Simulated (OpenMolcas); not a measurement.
**Ir²⁺ among point charges: CASSCF levels and susceptibility**

Aim: the splitting of the states of Ir²⁺ in the field of 6 point charges, its lowest levels with spin-orbit coupling and its magnetic susceptibility.

Program: OpenMolcas 26.06. Level of theory: state-averaged CASSCF, spin-orbit coupling by RASSI with atomic mean-field integrals. These are calculated values, not measurements, unless marked.

1 further run of the same task is left out (it didn't finish).

## 1. Starting point

- Species: Ir²⁺ (iridium, Z = 77, 75 electrons)
- Basis: ANO-RCC-VTZP [8s7p5d3f1g], 84 functions
- Scalar Hamiltonian: DKH2, point nucleus
- Inactive shells: 1s 2s 2p 3s 3p 3d 4s 4p 4d 4f 5s 5p
- Active space: 7 electrons in 5 orbitals (5d)
- Some configurations of this space: 5d7
- Orbitals: optimised for each spin and parity, averaged over all roots

Outer shells as boxes (Hund's rule):

5d7
```
5d [↑↓][↑↓][↑ ][↑ ][↑ ]
```

The ion sits among 6 point charges of -1 e arranged as a tetragonal octahedron (D4h), 1.83 Å from the ion, with the axial distance 1.610 Å. The active orbitals were held to one l.

The work runs as a chain of OpenMolcas steps in one folder; each step below is one input file. Labels, J, g values, rates, χT and fits are worked out afterwards by a script from the matrices that RASSI stores. The input lists half of the charges; inversion (Group=XYZ) makes the rest.

## 2. One- and two-electron integrals

a.inp reads:

```
&GATEWAY
Coord
1

Ir 0.0 0.0 0.0
Basis=ANO-RCC-VTZP
Group=XYZ
NoMove
AngMom=0.0 0.0 0.0
AMFI
XField
3 Angstrom 0
1.830000 0.000000 0.000000 -1.000000
0.000000 1.830000 0.000000 -1.000000
0.000000 0.000000 1.610400 -1.000000
&SEWARD
```

Started as:

```console
$ OMP_NUM_THREADS=1 MOLCAS_MEM=1689 MOLCAS_PROJECT=a pymolcas a.inp > a.log
```

Output:

```text
Basis set label: IR.ANO-RCC...8S7P5D3F1G.

      Electronic valence basis set:
      ------------------
      Associated Effective Charge  77.000000 au
      Associated Actual Charge     77.000000 au
      Nuclear Model: Point charge

      Shell  nPrim  nBasis  Cartesian Spherical Contaminant
         s      24       8        X
         p      21       7        X
         d      15       5                 X
         f      11       3                 X
         g       4       1                 X
                  Relativistic Douglas-Kroll-Hess integrals:
                    - DKH order of Hamiltonian: 2
                    - DKH order of Properties : 0
                  Atomic mean-field integrals
```

## 3. Reference wave functions, quartets of even parity, 10 roots

a.inp reads:

```
&RASSCF
FileOrb=start.orb
Symmetry=1
Spin=4
nActEl=7 0 0
Inactive=15 19
Ras2=5 0
CIRoot=10 10 1
SDav=10
CIMx=300
Iter=120 100
PrWF=0.3
OrbListing=Nothing
MaxOrb=0
SupSym
1
25 4 5 6 7 8 10 11 12 13 14 16 17 18 19 20 24 25 26 27 28 29 30 31 32
33
0
>>> COPY $Project.JobIph JOB001
```

start.orb holds the contracted functions of the basis, ordered by shell, or the orbitals of the step before.

Output, shortened:

```text
[...]
      Number of active orbitals                  5
[...]
      Spin quantum number                      1.5
[...]
      Active orbitals                            5   0
[...]
      Number of CSFs                            10
      Number of root(s) required                10
[...]
      Convergence after  9 iterations
[...]
      Natural orbitals and occupation numbers for root  1
      sym 1:   1.980488   1.980488   1.000000   1.019512   1.019512
      Natural orbitals and occupation numbers for root  2
      sym 1:   1.019512   1.980488   1.000000   1.980488   1.019512
      Natural orbitals and occupation numbers for root  3
      sym 1:   1.097109   1.902891   1.000000   1.902891   1.097109
::    RASSCF root number  1 Total energy: -17813.52703706
::    RASSCF root number  2 Total energy: -17813.52703706
::    RASSCF root number  3 Total energy: -17813.51516788
[...]
::    RASSCF root number  7 Total energy: -17813.44322155
::    RASSCF root number  8 Total energy: -17813.39729606
::    RASSCF root number  9 Total energy: -17813.39677890
::    RASSCF root number 10 Total energy: -17813.39677890
```

## 4. Reference wave functions, doublets of even parity, 40 roots

a.inp reads:

```
&RASSCF
FileOrb=start.orb
Symmetry=1
Spin=2
nActEl=7 0 0
Inactive=15 19
Ras2=5 0
CIRoot=40 40 1
SDav=40
CIMx=300
Iter=120 100
PrWF=0.3
OrbListing=Nothing
MaxOrb=0
SupSym
1
25 4 5 6 7 8 10 11 12 13 14 16 17 18 19 20 24 25 26 27 28 29 30 31 32
33
0
>>> COPY $Project.JobIph JOB002
```

Output, shortened:

```text
[...]
      Number of active orbitals                  5
[...]
      Spin quantum number                      0.5
[...]
      Active orbitals                            5   0
[...]
      Number of CSFs                            40
      Number of root(s) required                40
[...]
      Convergence after  7 iterations
[...]
      Natural orbitals and occupation numbers for root  1
      sym 1:   1.978810   1.002194   1.985695   1.985695   0.047607
      Natural orbitals and occupation numbers for root  2
      sym 1:   1.988502   0.108961   1.950014   1.950014   1.002509
      Natural orbitals and occupation numbers for root  3
      sym 1:   1.009923   1.982055   1.929654   1.982055   0.096314
::    RASSCF root number  1 Total energy: -17813.52512532
::    RASSCF root number  2 Total energy: -17813.48912045
::    RASSCF root number  3 Total energy: -17813.47652666
[...]
::    RASSCF root number 27 Total energy: -17813.34686658
::    RASSCF root number 28 Total energy: -17813.34173346
::    RASSCF root number 29 Total energy: -17813.34173346
::    RASSCF root number 30 Total energy: -17813.34124932
```

## 5. State interaction with spin-orbit coupling

a.inp reads:

```
&RASSI
NrOfJobIphs=2 10 40
1 2 3 4 5 6 7 8 9 10
1 2 3 4 5 6 7 8 9 10 11 12 13 14 15 16 17 18 19 20 21 22 23 24 25 26 27
28 29 30 31 32 33 34 35 36 37 38 39 40
IphNames
JOB001
JOB002
EJob
SpinOrbit
DIPRint=1.0
SOCoupling=1000.0
Subsets=2
Property=9
'ANGMOM' 1 'ANGMOM' 2 'ANGMOM' 3 'MLTPL  1' 1 'MLTPL  1' 2 'MLTPL  1' 3
'AMFI' 1 'AMFI' 2 'AMFI' 3
SOProperty=3
'ANGMOM' 1 'ANGMOM' 2 'ANGMOM' 3
```

Started as:

```console
$ OMP_NUM_THREADS=1 MOLCAS_MEM=1689 MOLCAS_PROJECT=a pymolcas a.inp > a.log
```

Output:

```text
SPIN-FREE ENERGIES:
  (Shifted by EMIN (a.u.) =     -17813.5270370598)

 SF State       Relative EMIN(au)   Rel lowest level(eV)    D:o, cm**(-1)      L_eff

     1             0.0000000000        0.0000000000              0.0000         2.9
     2             0.0000000000        0.0000000000              0.0000         2.9
    11             0.0019117406        0.0520211107            419.5786         3.9
     3             0.0118691804        0.3229768528           2604.9840         2.9
    12             0.0379166050        1.0317633843           8321.7329         3.9
    13             0.0505104028        1.3744580791          11085.7520         3.8
     4             0.0540460440        1.4706677787          11861.7356         2.9
     5             0.0540460440        1.4706677787          11861.7356         2.9
    14             0.0582954347        1.5862995906          12794.3690         4.4
    15             0.0582954347        1.5862995906          12794.3690         4.4
     6             0.0736421330        2.0039045239          16162.5800         3.0
    16             0.0746243239        2.0306312997          16378.1460         3.1
    17             0.0746243239        2.0306312997          16378.1460         3.1
    18             0.0779417659        2.1209034956          17106.2403         4.5
    19             0.0814209053        2.2155757025          17869.8232         3.5
    20             0.0814209053        2.2155757025          17869.8232         3.5
     7             0.0838155085        2.2807361742          18395.3778         1.1
    21             0.0971645655        2.6439825224          21325.1572         3.4
    22             0.1160280997        3.1572854363          25465.2244         4.0
    23             0.1216064455        3.3090799586          26689.5298         4.2
    24             0.1216064455        3.3090799586          26689.5298         4.2
    25             0.1261549384        3.4328507563          27687.8086         3.7
    26             0.1293672686        3.5202627123          28392.8336         4.4
     8             0.1297410025        3.5304325317          28474.8587         3.0
    10             0.1302581590        3.5445050763          28588.3614         1.4
     9             0.1302581590        3.5445050763          28588.3614         1.4
    27             0.1312909734        3.5726093875          28815.0380         3.9
    28             0.1329764565        3.6184737202          29184.9588         3.8
    29             0.1329764565        3.6184737202          29184.9588         3.8
    30             0.1452934224        3.9536354360          31888.2203         3.8
    31             0.1463939073        3.9835811558          32129.7488         2.9
    32             0.1503679447        4.0917202233          33001.9492         3.5
    33             0.1503679447        4.0917202233          33001.9492         3.5
    34             0.1546425584        4.2080383867          33940.1185         3.9
    35             0.1785554215        4.8587405399          39188.3853         4.2
    36             0.1785554215        4.8587405399          39188.3853         4.2
    37             0.1801704822        4.9026885810          39542.8502         3.6
    38             0.1853035956        5.0423677129          40669.4383         3.4
    39             0.1853035956        5.0423677129          40669.4383         3.4
    40             0.1857877435        5.0555420478          40775.6965         3.2
Eigenvalues of complex Hamiltonian:
   -----------------------------------
  (Shifted by EMIN (a.u.) =     -17813.5270370598)

 SO State       Relative EMIN(au)   Rel lowest level(eV)    D:o, cm**(-1)     J-value

     1            -0.0300405975        0.0000000000              0.0000         3.3
     2            -0.0300405975        0.0000000000              0.0000         3.3
     3            -0.0260384127        0.1089049968            878.3780         2.4
     4            -0.0260384127        0.1089049968            878.3780         2.4
     5            -0.0182080720        0.3219794205           2596.9392         3.4
     6            -0.0182080720        0.3219794205           2596.9392         3.4
     7            -0.0103406574        0.5360626781           4323.6371         3.6
     8            -0.0103406574        0.5360626781           4323.6371         3.6
     9            -0.0072904177        0.6190639296           4993.0873         3.1
    10            -0.0072904177        0.6190639296           4993.0873         3.1
    11             0.0100767755        1.0916493318           8804.7456         2.5
    12             0.0100767755        1.0916493318           8804.7456         2.5
    13             0.0191626253        1.3388878993          10798.8592         3.2
    14             0.0191626253        1.3388878993          10798.8592         3.2
    15             0.0237716884        1.4643068954          11810.4316         2.9
    16             0.0237716884        1.4643068954          11810.4316         2.9
    17             0.0333112303        1.7238910551          13904.1190         2.8
    18             0.0333112303        1.7238910551          13904.1190         2.8
    19             0.0376961766        1.8432115235          14866.5035         2.8
    20             0.0376961766        1.8432115235          14866.5035         2.8
    21             0.0463213223        2.0779136922          16759.5042         2.6
    22             0.0463213223        2.0779136922          16759.5042         2.6
    23             0.0491315244        2.1543831872          17376.2723         2.9
    24             0.0491315244        2.1543831872          17376.2723         2.9
    25             0.0506164156        2.1947891356          17702.1682         3.6
    26             0.0506164156        2.1947891356          17702.1682         3.6
    27             0.0537793382        2.2808566441          18396.3495         3.0
    28             0.0537793382        2.2808566441          18396.3495         3.0
    29             0.0593879670        2.4334752107          19627.3012         2.6
    30             0.0593879670        2.4334752107          19627.3012         2.6
    31             0.0612259534        2.4834893680          20030.6926         2.7
    32             0.0612259534        2.4834893680          20030.6926         2.7
    33             0.0661163304        2.6165633049          21104.0063         2.7
    34             0.0661163304        2.6165633049          21104.0063         2.7
    35             0.0695854388        2.7109625522          21865.3876         3.3
    36             0.0695854388        2.7109625522          21865.3876         3.3
    37             0.0769436984        2.9111909974          23480.3389         3.2
    38             0.0769436984        2.9111909974          23480.3389         3.2
    39             0.0770600448        2.9143569433          23505.8740         3.1
    40             0.0770600448        2.9143569433          23505.8740         3.1
    41             0.0844493863        3.1154311704          25127.6470         2.5
Weights of the five most important spin-orbit-free states for each spin-orbit state.

 SO State  Total energy (au)           Spin-free states, spin, and weights
 -------------------------------------------------------------------------------------------------------
    1        -0.030041      11 0.5  0.4657    2 1.5  0.1969    1 1.5  0.1969   13 0.5  0.0299    6 1.5  0.0238
    2        -0.030041      11 0.5  0.4657    2 1.5  0.1969    1 1.5  0.1969   13 0.5  0.0299    6 1.5  0.0238
    3        -0.026038       1 1.5  0.4259    2 1.5  0.4259    3 1.5  0.0484   22 0.5  0.0191    4 1.5  0.0172
    4        -0.026038       1 1.5  0.4259    2 1.5  0.4259    3 1.5  0.0484   22 0.5  0.0191    4 1.5  0.0172
    5        -0.018208       1 1.5  0.3167    2 1.5  0.3167    3 1.5  0.2292    6 1.5  0.0204    4 1.5  0.0187
    6        -0.018208       1 1.5  0.3167    2 1.5  0.3167    3 1.5  0.2292    6 1.5  0.0204    4 1.5  0.0187
    7        -0.010341       3 1.5  0.3482    1 1.5  0.1962    2 1.5  0.1962   11 0.5  0.0565    5 1.5  0.0432
    8        -0.010341       3 1.5  0.3482    1 1.5  0.1962    2 1.5  0.1962   11 0.5  0.0565    5 1.5  0.0432
    9        -0.007290       3 1.5  0.4010   12 0.5  0.1940    2 1.5  0.1163    1 1.5  0.1163    4 1.5  0.0432
   10        -0.007290       3 1.5  0.4010   12 0.5  0.1940    2 1.5  0.1163    1 1.5  0.1163    4 1.5  0.0432
   11         0.010077       3 1.5  0.3065    2 1.5  0.2683    1 1.5  0.2683   13 0.5  0.0443    5 1.5  0.0185
   12         0.010077       3 1.5  0.3065    2 1.5  0.2683    1 1.5  0.2683   13 0.5  0.0443    5 1.5  0.0185
```

These steps took 11 s in all on 1 thread of Arm Neoverse V1, shared host.

Spin-free states, with their symmetry labels:

| state | degeneracy | E (cm-1) | free-ion L (%) |
| --- | --- | --- | --- |
| 4E | 2 | 0 | F (92) |
| 2B1 | 1 | 420 | G (43) |
| 4A2 | 1 | 2605 | F (98) |
| 2A1 | 1 | 8322 | G (48) |
| 2B2 | 1 | 11086 | G (49) |
| 4E | 2 | 11862 | F (94) |
| 2E | 2 | 12794 | H (50) |
| 4B2 | 1 | 16163 | F (100) |
| 2E | 2 | 16378 | P (40) |
| 2A2 | 1 | 17106 | G (51) |
| 2E | 2 | 17870 | G (60) |
| 4A2 | 1 | 18395 | P (98) |
| 2A2 | 1 | 21325 | P (51) |
| 2A1 | 1 | 25465 | G (94) |
| 2E | 2 | 26690 | H (62) |
| 2B1 | 1 | 27688 | H (46) |
| 2B2 | 1 | 28393 | H (63) |
| 4B1 | 1 | 28475 | F (100) |
| 4E | 2 | 28588 | P (86) |
| 2A2 | 1 | 28815 | H (52) |
| 2E | 2 | 29185 | H (34) |
| 2A1 | 1 | 31888 | H (48) |
| 2B2 | 1 | 32130 | D (52) |
| 2E | 2 | 33002 | D (33) |

With spin-orbit coupling:

| E (cm-1) | Degeneracy | Label | 2S+1 | g |
| --- | --- | --- | --- | --- |
| 0.0 | 2 | E3/2 | 2 | 3.35 3.68 3.68 |
| 878.4 | 2 | E1/2 | 4 | 2.06 2.06 9.10 |
| 2597 | 2 | E1/2 | 4 | 0.93 1.13 1.13 |
| 4324 | 2 | E3/2 | 4 | 2.22 2.66 2.66 |
| 4993 | 2 | E1/2 | 4 | 1.71 2.28 2.28 |
| 8805 | 2 | E3/2 | 4 | 0.00 1.13 1.13 |
| 10799 | 2 | E3/2 | 4 | 1.84 1.84 3.06 |
| 11810 | 2 | E3/2 | 2 | 0.95 1.18 1.18 |
| 13904 | 2 | E1/2 | 2 | 1.50 1.50 2.59 |
| 14867 | 2 | E1/2 | 2 | 0.20 2.15 2.15 |
| 16760 | 2 | E3/2 | 4 | 0.93 0.93 1.02 |
| 17376 | 2 | E1/2 | 4 | 0.55 1.75 1.75 |
| 17702 | 2 | E3/2 | 2 | 0.19 0.19 1.81 |
| 18396 | 2 | E1/2 | 4 | 1.06 2.53 2.53 |
| 19627 | 2 | E3/2 | 4 | 1.27 1.64 1.64 |
| 20031 | 2 | E1/2 | 2 | 0.10 0.31 0.31 |
| 21104 | 2 | E3/2 | 4 | 1.67 1.67 1.95 |
| 21865 | 2 | E1/2 | 2 | 0.80 0.80 3.74 |
| 23480 | 2 | E3/2 | 4 | 0.06 1.57 1.57 |
| 23506 | 2 | E1/2 | 2 | 2.29 2.97 2.97 |
| 25128 | 2 | E1/2 | 2 | 0.06 0.06 0.24 |
| 25895 | 2 | E1/2 | 2 | 0.44 1.45 1.45 |
| 25974 | 2 | E3/2 | 2 | 1.14 1.14 1.89 |
| 27430 | 2 | E1/2 | 2 | 0.60 0.60 3.46 |

The table of states holds 24 of 37 computed; the rest, higher up, is left out. Principal g values are given for doublets only; a zero marks a field direction without first-order Zeeman splitting.

Powder χT (cm³ K/mol): 1.20 at 2 K, 1.20 at 5 K, 1.21 at 10 K, 1.21 at 20 K, 1.23 at 50 K, 1.27 at 100 K, 1.30 at 150 K, 1.34 at 200 K, 1.38 at 250 K, 1.43 at 300 K.

Orbitals of the lowest block (energies include the constant potential of the surroundings):

| shell | space | energy (hartree) | mean occupation | ⟨r²⟩ (bohr²) |
| --- | --- | --- | --- | --- |
| 1s | inactive | -2805.1500 | 2.000 | 0.000388 |
| 2s | inactive | -495.5980 | 2.000 | 0.00633 |
| 2p | inactive | -432.4659 | 6.000 | 0.00529 |
| 3s | inactive | -117.5085 | 2.000 | 0.0413 |
| 3p | inactive | -98.6033 | 6.000 | 0.0421 |
| 3d | inactive | -76.7841 | 10.000 | 0.0352 |
| 4s | inactive | -25.4834 | 2.000 | 0.203 |
| 4p | inactive | -19.1370 | 6.000 | 0.229 |
| 4d | inactive | -10.9902 | 10.000 | 0.264 |
| 4f | inactive | -1.9284 | 14.000 | 0.343 |
| 5s | inactive | -3.1226 | 2.000 | 1.11 |
| 5p | inactive | -1.3678 | 6.000 | 1.47 |
| 5d | RAS2 |  | 7.000 | 3.32 |

## 6. Outcome

| quantity | value |
| --- | --- |
| method | CASSCF |
| spin-free ground state | 4E, 2-fold in its orbital part |
| first state of the same spin within the active space | 4A2 at 2600 cm⁻¹ |
| lowest level | 2-fold E3/2, g = 3.35, 3.68, 3.68 |
| next level | 878.4 cm⁻¹ |
| χT at 300 K | 1.43 cm³ K/mol |
| effective moment at 300 K | 3.38 μB |

**Reading.** The spin-free ground state (4E) comes to 92 % from free-ion F terms and keeps the highest spin of the shell. χT at 300 K is 1.43, against 1.88 cm³ K/mol for the spin alone, so spin-orbit coupling lowers it. An active space of the d shell alone favours high spin; real ions in strong fields can be low spin. The field of point charges can differ much from that of real complexes. With metal d orbitals alone active, the gaps between spin states are rough; where two lie within a few thousand cm-1, their order is open. This is an electrostatic model: the charges have no orbitals.
